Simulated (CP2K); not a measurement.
# BNH3ClO (SMILES NB(O)Cl) at B97-2/3-21G (ngrids 5)

Aim: the energy difference between two shapes of BNH3ClO at B97-2/3-21G (ngrids 5), from 2 runs. 

The calculation is run with CP2K 2026.2.

2 further runs of the same task are left out: 2 set aside as unsound or not needed. Runs told in other sessions of the task aren't counted.

### 1 The structure to begin with

BNH3ClO: 7 atoms, total charge 0, spin state singlet. SMILES: `NB(O)Cl`. The shape is that of a PBE0-D4/def2-TZVP optimisation. This is one conformer, not always the lowest.

Bond lengths: N1–B2 1.393 Å, B2–O3 1.360 Å, B2–Cl4 1.788 Å, N1–H5 1.002 Å, N1–H6 1.005 Å, O3–H7 0.959 Å. Angles: N1–B2–O3 120.7°, N1–B2–Cl4 119.3°, O3–B2–Cl4 120.0°, B2–N1–H5 122.9°, B2–N1–H6 121.7°, B2–O3–H7 113.0°, H5–N1–H6 115.4°.

### 2 Energy and gradient at B97-2/3-21G (ngrids 5)

molecule.xyz

```xyz
7

N     -0.520100     0.976200    -0.014400
B      0.060900    -0.288100    -0.083300
O      1.097000    -0.622600     0.732400
Cl    -0.570000    -1.477100    -1.260400
H     -1.284200     1.257300    -0.599100
H     -0.194300     1.671700     0.633400
H      1.410800    -1.517400     0.591500
```

mol.inp

```
&GLOBAL
  PROJECT_NAME mol
  RUN_TYPE ENERGY_FORCE
  PRINT_LEVEL MEDIUM
&END GLOBAL

&FORCE_EVAL
  METHOD QS
  &DFT
    BASIS_SET_FILE_NAME ./3_21g.basis
    POTENTIAL_FILE_NAME POTENTIAL
    &QS
      METHOD GAPW
      EPS_DEFAULT 1.0E-10
    &END QS
    &MGRID
      CUTOFF 320
      REL_CUTOFF 50
      NGRIDS 5
    &END MGRID
    &POISSON
      PERIODIC NONE
      POISSON_SOLVER MULTIPOLE
    &END POISSON
    &SCF
      SCF_GUESS ATOMIC
      EPS_SCF 1.0E-07
      MAX_SCF 100
      ADDED_MOS 5
      &DIAGONALIZATION
        ALGORITHM STANDARD
      &END DIAGONALIZATION
      &MIXING
        METHOD DIRECT_P_MIXING
        ALPHA 0.4
      &END MIXING
    &END SCF
    &XC
      &XC_FUNCTIONAL
        &HYB_GGA_XC_B97_2
        &END HYB_GGA_XC_B97_2
      &END XC_FUNCTIONAL
      &HF
        FRACTION 0.21
        &SCREENING
          EPS_SCHWARZ 1.0E-09
        &END SCREENING
        &MEMORY
          MAX_MEMORY 1050
        &END MEMORY
      &END HF
    &END XC
    &PRINT
      &MOMENTS
        PERIODIC F
        REFERENCE COM
        MAX_MOMENT 1
      &END MOMENTS
      &MO ON
        ENERGIES T
        OCCUPATION_NUMBERS T
        NDIGITS 6
        &EACH
          QS_SCF 0
        &END EACH
        ADD_LAST NUMERIC
      &END MO
      &HIRSHFELD OFF
      &END HIRSHFELD
    &END PRINT
  &END DFT
  &SUBSYS
    &CELL
      ABC 9.7 10.2 9
      PERIODIC NONE
    &END CELL
    &TOPOLOGY
      COORD_FILE_NAME molecule.xyz
      COORD_FILE_FORMAT XYZ
      &CENTER_COORDINATES
      &END CENTER_COORDINATES
    &END TOPOLOGY
    &KIND N
      BASIS_SET 3-21G
      POTENTIAL ALL
    &END KIND
    &KIND B
      BASIS_SET 3-21G
      POTENTIAL ALL
    &END KIND
    &KIND O
      BASIS_SET 3-21G
      POTENTIAL ALL
    &END KIND
    &KIND Cl
      BASIS_SET 3-21G
      POTENTIAL ALL
    &END KIND
    &KIND H
      BASIS_SET 3-21G
      POTENTIAL ALL
    &END KIND
  &END SUBSYS
  &PRINT
    &FORCES ON
    &END FORCES
  &END PRINT
&END FORCE_EVAL
```

Launch:

```console
$ OMP_NUM_THREADS=1 cp2k.psmp -i mol.inp -o mol.out
```

The program printed:

```text
CP2K| version string:                                       CP2K version 2026.2
 CP2K| Input file name                                                   mol.inp

 GLOBAL| Basis set file name                                       ./3_21g.basis
 GLOBAL| Potential file name                                           POTENTIAL
 GLOBAL| Coordinate file name                                       molecule.xyz
 GLOBAL| Method name                                                        CP2K
 GLOBAL| Project name                                                        mol
 GLOBAL| Run type                                                   ENERGY_FORCE
 GLOBAL| FFT library                                                       FFTW3
 GLOBAL| Diagonalization library                                       ScaLAPACK
 GLOBAL| Global print level                                               MEDIUM
 GLOBAL| Total number of message passing processes                             1
 GLOBAL| Number of threads for this process                                    1
 GLOBAL| CPU model name                                                  UNKNOWN

 CELL| Volume [angstrom^3]:                                           890.460000
 CELL| Vector a [angstrom]:       9.700     0.000     0.000   |a| =     9.700000
 CELL| Vector b [angstrom]:       0.000    10.200     0.000   |b| =    10.200000
 CELL| Vector c [angstrom]:       0.000     0.000     9.000   |c| =     9.000000
 CELL| Angle (b,c), alpha [degree]:                                    90.000000
 CELL| Angle (a,c), beta  [degree]:                                    90.000000
 CELL| Angle (a,b), gamma [degree]:                                    90.000000
 CELL| Numerically orthorhombic:                                             YES
 CELL| Periodicity                                                          NONE

 GENERATE|  Preliminary Number of Bonds generated:                             0
 GENERATE|  Achieved consistency in connectivity generation.

 PW_GRID| Information for grid number                                          1
 PW_GRID| Cutoff [a.u.]                                                     30.6
 PW_GRID| spherical cutoff:                                                   NO
 PW_GRID|   Bounds   1              0      49                Points:          50
 PW_GRID|   Bounds   2              0      49                Points:          50
 PW_GRID|   Bounds   3              0      49                Points:          50
 PW_GRID| Volume element (a.u.^3)  0.4807E-01     Volume (a.u.^3)      6009.1220
 PW_GRID| Grid span                                                    HALFSPACE

 DFT| Spin restricted Kohn-Sham (RKS) calculation                            RKS
 DFT| Multiplicity                                                             1
 DFT| Number of spin states                                                    1
 DFT| Charge                                                                   0
 DFT| Self-interaction correction (SIC)                                       NO
 DFT| Cutoffs: density                                              1.000000E-10
 DFT|          gradient                                             1.000000E-10
 DFT|          tau                                                  1.000000E-10
 DFT|          cutoff_smoothing_range                               0.000000E+00
 DFT| XC density smoothing                                                  NONE
 DFT| XC derivatives                                                          PW

 FUNCTIONAL| HYB_GGA_XC_B97_2:
 FUNCTIONAL| {scale=1.000, spin-unpolarized}

[... 307 lines left out ...]
                  Iteration          Convergence                     Energy [au]
[... 8 lines left out ...]
                                        Band Energy ::          -29.681474822065
[... 1 line left out ...]
                                   Potential Energy ::         -107.339609809316
[... 2 lines left out ...]
                                          XC Energy ::           -6.170379213746
[... 22 lines left out ...]
                  Iteration          Convergence                     Energy [au]
[... 8 lines left out ...]
                                        Band Energy ::          -13.781590367338
[... 1 line left out ...]
                                   Potential Energy ::          -48.408853542369
[... 2 lines left out ...]
                                          XC Energy ::           -3.536556124395
[... 22 lines left out ...]
                  Iteration          Convergence                     Energy [au]
[... 8 lines left out ...]
                                        Band Energy ::          -39.920289051823
[... 1 line left out ...]
                                   Potential Energy ::         -147.916098165106
[... 2 lines left out ...]
                                          XC Energy ::           -7.803379059019
[... 22 lines left out ...]
                  Iteration          Convergence                     Energy [au]
[... 9 lines left out ...]
                                        Band Energy ::         -262.305886158455
[... 1 line left out ...]
                                   Potential Energy ::         -912.791958719230
[... 2 lines left out ...]
                                          XC Energy ::          -26.615098925301
[... 23 lines left out ...]
                  Iteration          Convergence                     Energy [au]
[... 6 lines left out ...]
                                        Band Energy ::           -0.206818678302
[... 1 line left out ...]
                                   Potential Energy ::           -0.902310081732
[... 2 lines left out ...]
                                          XC Energy ::           -0.248733287014
[... 20 lines left out ...]
  Step     Update method      Time    Convergence         Total energy    Change
[... 4 lines left out ...]
  Decoupling Energy:                                               0.0000283546
[... 3 lines left out ...]
  Decoupling Energy:                                               0.0000285245
[... 3 lines left out ...]
  Decoupling Energy:                                               0.0000442016
[... 3 lines left out ...]
  Decoupling Energy:                                               0.0000547063
[... 3 lines left out ...]
  Decoupling Energy:                                               0.0000547322
[... 3 lines left out ...]
  Decoupling Energy:                                               0.0000547238
[... 3 lines left out ...]
  Decoupling Energy:                                               0.0000547238
[... 2 lines left out ...]
  *** SCF run converged in    14 steps ***

  Electronic density on regular grids:        -28.8595177399       11.1404822601
  Core density on regular grids:                2.9999999998      -37.0000000002
  Hard and soft densities (Lebedev):          -46.2955446051      -35.1550340829
  Total Rho_soft + Rho1_hard - Rho1_soft      -40.0000282621
  Total charge density (r-space):             -37.0000282623
  Total Rho_soft + Rho0_soft (g-space):        -0.0000290105

  Overlap energy of the core charge distribution:               0.00001101268163
  Self energy of the core charge distribution:               -340.03588305317749
  Core Hamiltonian energy:                                   -281.03642871944550
  Hartree energy:                                              99.16885344465528
  Exchange-correlation energy:                                -13.72622896007368
  Hartree-Fock Exchange energy:                                -9.95338102966159

  GAPW| Exc from hard and soft atomic rho1:                   -25.27794080394239
  GAPW| local Eh = 1 center integrals:                        -43.01931910995480

  Total energy:                                              -613.88031721891844

 MO| EIGENVALUES AND OCCUPATION NUMBERS
 MO|
 MO|  Index      Eigenvalue [a.u.]        Eigenvalue [eV]             Occupation
 MO|      1            -100.811325           -2743.215652               2.000000
 MO|      2             -19.074758            -519.050559               2.000000
 MO|      3             -14.263108            -388.118898               2.000000
[... 21 lines of this table left out ...]
 MO|     25               0.194382               5.289416               0.000000
 MO| Sum:                                                              40.000000
 MO| E(Fermi):           -0.272863 a.u.         -7.424969 eV
 MO| Band gap:            0.352844 a.u.          9.601367 eV

 !-----------------------------------------------------------------------------!
                     Mulliken Population Analysis

 #  Atom  Element  Kind  Atomic population                           Net charge
       1     N        1          7.834209                             -0.834209
       2     B        2          4.354626                              0.645374
       3     O        3          8.584124                             -0.584124
       4     Cl       4         17.279439                             -0.279439
       5     H        5          0.671996                              0.328004
       6     H        5          0.670433                              0.329567
       7     H        5          0.605172                              0.394828
 # Total charge                             40.000000                 -0.000000

 !-----------------------------------------------------------------------------!

 ELECTRIC/MAGNETIC MOMENTS
  Reference Point [Bohr]              8.82268551      8.29193696      8.20575210
  Charges
    Electronic=    -40.00000000    Core=    40.00000000    Total=    -0.00000000
  Dipoles are based on the traditional operator.
  Dipole moment [Debye]
    X=  0.2042216E+00 Y=  0.1468578E+01 Z=  0.9103241E+00  Total=      1.7398614
  Decoupling Energy:                                               0.0000547238

 ENERGY| Total FORCE_EVAL ( QS ) energy [hartree]           -613.880317218918549

 FORCES| Atomic forces [hartree/bohr]
 FORCES|   Atom     x               y               z               |f|
 FORCES|      1 -1.84115504E-03 -1.05152987E-03 -2.28101995E-03   3.11426058E-03
 FORCES|      2 -5.48640865E-03  1.73952765E-02  3.22730574E-03   1.85232779E-02
 FORCES|      3  4.93576767E-03  1.20711600E-02  1.05166839E-02   1.67533682E-02
[... 4 lines of this table left out ...]
 FORCES| Sum     8.35933820E-05  3.75887573E-04  1.18035710E-04
 FORCES| Total atomic force                                       4.02755199E-04

 MEMORY| Estimated peak process memory [MiB]                                 654

 -------------------------------------------------------------------------------
 ----                             MULTIGRID INFO                            ----
 -------------------------------------------------------------------------------
 count for grid        1:           8585          cutoff [a.u.]          160.00
 count for grid        2:           1307          cutoff [a.u.]           53.33
 count for grid        3:            664          cutoff [a.u.]           17.78
 count for grid        4:             25          cutoff [a.u.]            5.93
 count for grid        5:              0          cutoff [a.u.]            1.98
 total gridlevel count  :          10581

 -------------------------------------------------------------------------------
 -                                                                             -
 -                                T I M I N G                                  -
 -                                                                             -
 -------------------------------------------------------------------------------
 SUBROUTINE                       CALLS  ASD         SELF TIME        TOTAL TIME
                                MAXIMUM       AVERAGE  MAXIMUM  AVERAGE  MAXIMUM
 CP2K                                 1  1.0    0.016    0.016   11.838   11.838
 qs_forces                            1  2.0    0.000    0.000   11.515   11.515
 qs_energies                          1  3.0    0.000    0.000   10.227   10.227
 rebuild_ks_matrix                   15  6.8    0.000    0.000   10.217   10.217
 qs_ks_build_kohn_sham_matrix        15  7.8    0.002    0.002   10.217   10.217
 scf_env_do_scf                       1  4.0    0.000    0.000   10.042   10.042
 scf_env_do_scf_inner_loop           14  5.0    0.001    0.001   10.042   10.042
 qs_ks_update_qs_env                 14  6.0    0.000    0.000    8.932    8.932
 qs_vxc_create                       15  8.8    0.000    0.000    6.067    6.067
 xc_vxc_pw_create                    15  9.8    0.095    0.095    6.067    6.067
 fft_wrap_pw1pw2                    301 11.1    0.004    0.004    5.622    5.622
 fft_wrap_pw1pw2_160                181 12.6    0.057    0.057    5.454    5.454
 xc_rho_set_and_dset_create          15 10.8    0.062    0.062    3.703    3.703
 fft3d_s                            302 13.1    3.257    3.257    3.266    3.266
 xc_pw_derive                        90 11.8    0.001    0.001    3.038    3.038
 -------------------------------------------------------------------------------

 -------------------------------------------------------------------------------
```

Wall time 12 s (1 thread of Arm Neoverse V2, shared host); peak memory 0.64 GiB.

[end of part 1 of 2]
